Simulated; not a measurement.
# CaInF3: a trial structure relaxed, part 2 of 4

Where does this trial cell of CaInF3 go when cell and atoms are let free?

DFT PBE, scalar-relativistic, plane waves, PAW. The steps go on from the part before.

## 3. Spin check on a coarse mesh

File input.yaml:

```yaml
crystal:
  lattice:
    - [5.88357, 0.0, 0.0]
    - [-2.941785, 5.09532108, 0.0]
    - [0.0, 0.0, 9.8843976]
  atoms:
    - { symbol: Ca, position: [0.66666667, 0.33333333, 0.75] }
    - { symbol: Ca, position: [0.0, 0.0, 0.0] }
    - { symbol: Ca, position: [0.33333333, 0.66666667, 0.25] }
    - { symbol: Ca, position: [0.0, 0.0, 0.5] }
    - { symbol: In, position: [0.33333333, 0.66666667, 0.875] }
    - { symbol: In, position: [0.66666667, 0.33333333, 0.125] }
    - { symbol: In, position: [0.66666667, 0.33333333, 0.375] }
    - { symbol: In, position: [0.33333333, 0.66666667, 0.625] }
    - { symbol: F, position: [0.16666667, 0.33333333, 0.75], spin: 1.0 }
    - { symbol: F, position: [0.66666667, 0.83333333, 0.75], spin: 1.0 }
    - { symbol: F, position: [0.16666667, 0.83333333, 0.75], spin: 1.0 }
    - { symbol: F, position: [0.5, 0.0, 0.0], spin: 1.0 }
    - { symbol: F, position: [0.0, 0.5, 0.0], spin: 1.0 }
    - { symbol: F, position: [0.5, 0.5, 0.0], spin: 1.0 }
    - { symbol: F, position: [0.83333333, 0.66666667, 0.25], spin: 1.0 }
    - { symbol: F, position: [0.33333333, 0.16666667, 0.25], spin: 1.0 }
    - { symbol: F, position: [0.83333333, 0.16666667, 0.25], spin: 1.0 }
    - { symbol: F, position: [0.5, 0.0, 0.5], spin: 1.0 }
    - { symbol: F, position: [0.0, 0.5, 0.5], spin: 1.0 }
    - { symbol: F, position: [0.5, 0.5, 0.5], spin: 1.0 }
basis:
  ecutwfc: 420
kpoints:
  mp_grid: { grid: [3, 3, 2] }
hamiltonian:
  xc: pbe
scf:
  occupations: { method: gaussian, width: 0.1 }
  lower_state_search: "off"
output:
  forces: true
  stress: true
  eigenvalues: true
  populations: true
magnetization:
  spin_polarized: true
```

Launch:

```bash
> dft run input.yaml --threads 1 --pin off --max-ram 2560MiB --backend cpu --events-out ev --progress --plain --runs-dir out
```

The log of the run:

```text
[... 52 lines left out ...]
SCF 1 converged in 17 iterations: F = -39359.126936 eV  dr2 = 5.65e-10
SCF converged after 17 iterations
Magnetization: 0.0001 μB (88.0000 up, 88.0000 down)
Absolute magnetization: 0.0001 μB (∫|ρ↑−ρ↓|, with the PAW one-centre terms)
Spin contamination: 0.0000 ħ² per cell (⟨S²⟩ above its minimum at these occupations)
Per-site moments (μB) at R_I (Å): [(8.489909798450086e-6, 1.2134863119112744), (7.155851748010704e-6, 1.2134863119112747), (8.489909798722443e-6, 1.2134863119112747), (7.155851748024134e-6, 1.2134863119112747), (1.3482033383824337e-7, 0.8663759723127706), (1.3482033387406683e-7, 0.8663759723127706), (1.3482033391164513e-7, 0.8663759723127706), (1.3482033376631283e-7, 0.8663759723127706), (8.511419386761386e-7, 0.8663759723127709), (8.511419387549728e-7, 0.8663759723127706), (8.51141938786528e-7, 0.8663759723127709), (7.178123684377839e-7, 0.8663759723127709), (7.178123684334544e-7, 0.8663759723127709), (7.178123684067699e-7, 0.8663759723127706), (8.511419386575278e-7, 0.8663759723127709), (8.511419387486715e-7, 0.8663759723127706), (8.51141938727466e-7, 0.8663759723127709), (7.178123684330178e-7, 0.8663759723127709), (7.178123684295064e-7, 0.8663759723127709), (7.178123684063676e-7, 0.8663759723127706)]
Free energy (F): -39359.126936 eV
Harris-Foulkes:  -39359.126936 eV  (|F-HF|=6.55e-11)
Internal energy: -39359.080711 eV  (E = F + TS)
E sigma→0 (E₀):  -39359.103823 eV
Entropy (-TS):   -0.046225 eV (-2.311 meV/atom)
Fermi energy:    11.361129 eV
--- Per-component energies (eV) ---
  E_band       = -914.668928
  E_kinetic    = 4615.462001
  E_local      = -15126.517864  (includes V_loc(G=0)·N_el)
  E_nonlocal   = 2617.447656
  E_hartree    = 5791.661307
  E_xc         = -2383.532342
  E_vxc        = -2330.548188  (∫ρ·V_xc dr)
  E_paw        = -22467.065132  (= ΣΔE_a)
  E_vpaw       = -2273.861108  (= ΣTr[D̂ρ^β])
  E_aug_tail   = 0.024434  (compensation charges beyond the density's cutoff)
  E_ewald      = -12406.560771
  E_smearing   = -0.046225  (= −TS)
  E_closure    = 0.000000  (closes the sum)
  Σ components = -39359.126936   (vs F -39359.126936, Δ=0.00e0)
--- Forces (eV/Å), atoms counted from 1 ---
  atom   1  Ca     0.00000000     0.00000000     0.00000000
  atom   2  Ca     0.00000000     0.00000000    -0.00000000
  atom   3  Ca     0.00000000    -0.00000000     0.00000000
  atom   4  Ca     0.00000000    -0.00000000     0.00000000
  atom   5  In     0.00000000     0.00000000     4.17870706
  atom   6  In     0.00000000    -0.00000000    -4.17870706
  atom   7  In     0.00000000    -0.00000000     4.17870706
  atom   8  In     0.00000000     0.00000000    -4.17870706
  atom   9  F      0.00000000    -4.53022120     0.00000000
  atom  10  F      3.92328664     2.26511060     0.00000000
  atom  11  F     -3.92328664     2.26511060     0.00000000
  atom  12  F     -0.00000000    -0.00000000    -0.00000000
  atom  13  F      0.00000000     0.00000000     0.00000000
  atom  14  F     -0.00000000    -0.00000000     0.00000000
  atom  15  F      0.00000000     4.53022120     0.00000000
  atom  16  F     -3.92328664    -2.26511060     0.00000000
  atom  17  F      3.92328664    -2.26511060     0.00000000
  atom  18  F     -0.00000000     0.00000000     0.00000000
  atom  19  F      0.00000000     0.00000000     0.00000000
  atom  20  F     -0.00000000     0.00000000    -0.00000000
  max |Σ_I F_I| component: 1.33e-15 eV/Å
--- Stress (GPa, compression-positive) ---
       25.602051       0.000000       0.000000
        0.000000      25.602051       0.000000
        0.000000       0.000000      33.829607
  P = ⅓ Tr σ = 28.3446 GPa (283.446 kbar)
--- Band table (eV; the first three rows and the last of 12) ---
  k-point 0 ↑: bands = ["-32.6396", "-32.6393", "-32.5765", "-32.5765", "-16.2608", "-16.1147", "-15.9690", "-15.8821", "-15.8821", "-15.8674", "-15.8674", "-15.7772", "-15.7191", "-15.7191", "-15.7051", "-15.7051", "-13.6361", "-13.6361", "-13.6336", "-13.6336", "-13.6326", "-13.6086", "-13.5814", "-13.5814", "-13.5780", "-13.5780", "-13.5690", "-13.5419", "-6.2262", "-6.1664", "-5.8263", "-5.8263", "-5.5761", "-5.5761", "-5.5305", "-5.5305", "-5.3703", "-5.3703", "-5.1494", "-5.1494", "-5.1403", "-5.1403", "-4.9899", "-4.9899", "-4.9081", "-4.8644", "-4.8644", "-4.8183", "-0.7101", "-0.5601", "0.4223", "1.0124", "1.5033", "1.5033", "1.5877", "1.5877", "1.8628", "2.1123", "2.4773", "2.5060", "2.5060", "2.5595", "2.5595", "2.7231", "2.7231", "2.8788", "2.8788", "3.1856", "3.2170", "3.2583", "3.2583", "3.3847", "3.4093", "3.4093", "3.4738", "3.4738", "3.5650", "3.7071", "3.7071", "3.7460", "3.9062", "3.9062", "4.1463", "4.1463", "7.4727", "9.6764", "9.8617", "11.2545", "11.2545", "11.2617", "11.2617", "11.3777", "11.9687", "11.9687", "12.0999", "12.0999", "12.4879", "12.4879", "12.5444", "12.5444", "12.7020", "12.7821", "12.8460", "12.8692", "12.8692", "12.9126", "13.0738", "13.1436", "13.1436", "13.4038", "13.9086", "13.9537", "15.5288", "15.5288"]
  k-point 1 ↑: bands = ["-32.6394", "-32.6394", "-32.5765", "-32.5765", "-16.2082", "-16.2082", "-15.8750", "-15.8750", "-15.8750", "-15.8750", "-15.8530", "-15.8530", "-15.7118", "-15.7118", "-15.7118", "-15.7118", "-13.6347", "-13.6347", "-13.6347", "-13.6347", "-13.6200", "-13.6200", "-13.5799", "-13.5799", "-13.5799", "-13.5799", "-13.5558", "-13.5558", "-6.1961", "-6.1961", "-5.7407", "-5.7407", "-5.7407", "-5.7407", "-5.4201", "-5.4201", "-5.4201", "-5.4201", "-5.1302", "-5.1302", "-5.1302", "-5.1302", "-4.9326", "-4.9326", "-4.9326", "-4.9326", "-4.8641", "-4.8641", "-0.6503", "-0.6503", "0.7030", "0.7030", "1.5444", "1.5444", "1.5444", "1.5444", "2.0100", "2.0100", "2.4484", "2.4484", "2.4484", "2.4484", "2.8126", "2.8126", "2.9276", "2.9276", "2.9276", "2.9276", "3.2806", "3.2806", "3.3456", "3.3456", "3.3456", "3.3456", "3.5236", "3.5236", "3.5236", "3.5236", "3.6757", "3.6757", "4.0347", "4.0347", "4.0347", "4.0347", "8.2352", "8.2352", "11.0634", "11.0634", "11.5457", "11.5457", "11.5457", "11.5457", "11.6320", "11.6320", "11.6320", "11.6320", "12.5576", "12.5576", "12.5576", "12.5576", "12.7635", "12.7635", "12.7991", "12.7991", "13.0909", "13.0909", "13.0909", "13.0909", "13.4541", "13.4541", "13.6095", "13.6095", "15.7593", "15.7593"]
  k-point 2 ↑: bands = ["-32.6395", "-32.6392", "-32.5765", "-32.5765", "-16.2066", "-16.0753", "-16.0356", "-15.9242", "-15.8834", "-15.8726", "-15.8294", "-15.8076", "-15.7641", "-15.7231", "-15.7198", "-15.7165", "-13.6297", "-13.6275", "-13.6211", "-13.6121", "-13.6094", "-13.6064", "-13.5759", "-13.5687", "-13.5647", "-13.5584", "-13.5555", "-13.5476", "-6.2100", "-6.1754", "-5.8177", "-5.7599", "-5.5947", "-5.5756", "-5.5469", "-5.4808", "-5.3538", "-5.3264", "-5.2269", "-5.1753", "-5.1363", "-5.1084", "-5.1017", "-4.9970", "-4.9931", "-4.8873", "-4.8683", "-4.8346", "-0.2886", "-0.0908", "0.5023", "1.1200", "1.2849", "1.6051", "1.6082", "1.7207", "1.9163", "2.2532", "2.2933", "2.4273", "2.4771", "2.4927", "2.6114", "2.6667", "2.6810", "2.9083", "2.9186", "2.9751", "3.0648", "3.0771", "3.1844", "3.2187", "3.2480", "3.2695", "3.3583", "3.3714", "3.4442", "3.4592", "3.5490", "3.5573", "3.6821", "3.6896", "3.8826", "4.1343", "8.6397", "10.1422", "10.5196", "11.3327", "11.4663", "11.6801", "11.7314", "11.7781", "11.9717", "12.0704", "12.2492", "12.2979", "12.3222", "12.5988", "12.6242", "12.6518", "12.7292", "12.7628", "12.8212", "12.8791", "12.8851", "13.0370", "13.1436", "13.2295", "13.2951", "13.4344", "13.6683", "13.8921", "13.9001", "14.9735"]
  k-point 5 ↓: bands = ["-32.6393", "-32.6393", "-32.5764", "-32.5764", "-16.1258", "-16.1258", "-16.0001", "-16.0001", "-15.8758", "-15.8758", "-15.8265", "-15.8265", "-15.7570", "-15.7570", "-15.7155", "-15.7155", "-13.6179", "-13.6179", "-13.6097", "-13.6097", "-13.6074", "-13.6074", "-13.5634", "-13.5634", "-13.5573", "-13.5573", "-13.5497", "-13.5497", "-6.1889", "-6.1889", "-5.7590", "-5.7590", "-5.6556", "-5.6556", "-5.4036", "-5.4036", "-5.3366", "-5.3366", "-5.2542", "-5.2542", "-5.1604", "-5.1604", "-5.0730", "-5.0730", "-4.9316", "-4.9316", "-4.8608", "-4.8608", "0.2354", "0.2354", "0.5332", "0.5332", "1.5855", "1.5855", "1.6089", "1.6089", "2.2072", "2.2072", "2.3022", "2.3022", "2.4660", "2.4660", "2.5868", "2.5868", "2.7375", "2.7375", "2.8944", "2.8944", "3.0244", "3.0244", "3.0814", "3.0814", "3.1820", "3.1820", "3.2925", "3.2925", "3.4588", "3.4588", "3.5593", "3.5593", "3.7178", "3.7178", "3.7571", "3.7571", "9.9099", "9.9099", "10.9370", "10.9370", "11.5876", "11.5876", "12.0179", "12.0179", "12.2630", "12.2630", "12.3691", "12.3691", "12.5060", "12.5060", "12.7035", "12.7035", "12.8413", "12.8413", "12.8860", "12.8860", "12.9604", "12.9604", "12.9941", "12.9941", "13.2981", "13.2981", "13.5871", "13.5871", "14.0873", "14.0873"]
--- Löwdin populations: 20 sites ---
  site symbol       q [e]    m [muB]
     0     Ca      8.4160     0.0000
     1     Ca      8.4058     0.0000
     2     Ca      8.4160     0.0000
     3     Ca      8.4058     0.0000
     4     In     12.4640     0.0000
     5     In     12.4640     0.0000
     6     In     12.4640     0.0000
     7     In     12.4640     0.0000
     8      F      7.5817     0.0000
     9      F      7.5817     0.0000
    10      F      7.5817     0.0000
    11      F      7.5461     0.0000
    12      F      7.5461     0.0000
    13      F      7.5461     0.0000
    14      F      7.5817     0.0000
    15      F      7.5817     0.0000
    16      F      7.5817     0.0000
    17      F      7.5461     0.0000
    18      F      7.5461     0.0000
    19      F      7.5461     0.0000
  spilling = 0.009850 (of n_electrons = 176.000000)
```

Wall time 98 s (1 thread of Arm Neoverse N1, shared host); peak memory 0.82 GiB.

Per atom:

```
atom  Löwdin electrons
 Ca1              8.42
 Ca2              8.41
 Ca3              8.42
 Ca4              8.41
 In5             12.46
 In6             12.46
 In7             12.46
 In8             12.46
  F9              7.58
 F10              7.58
 F11              7.58
 F12              7.55
 F13              7.55
 F14              7.55
 F15              7.58
 F16              7.58
 F17              7.58
 F18              7.55
 F19              7.55
 F20              7.55
```

The Löwdin counts miss 1.73 of the 176 electrons, which the atomic orbitals do not span, so they are no charges.

The same cell is solved with trial moments on F. The largest site moment that stays is 0.00 μB and the cell's total 0.00 μB. The workflow keeps spin only above 0.25 μB on a site, so the next run goes without spin.

[end of part 2 of 4]
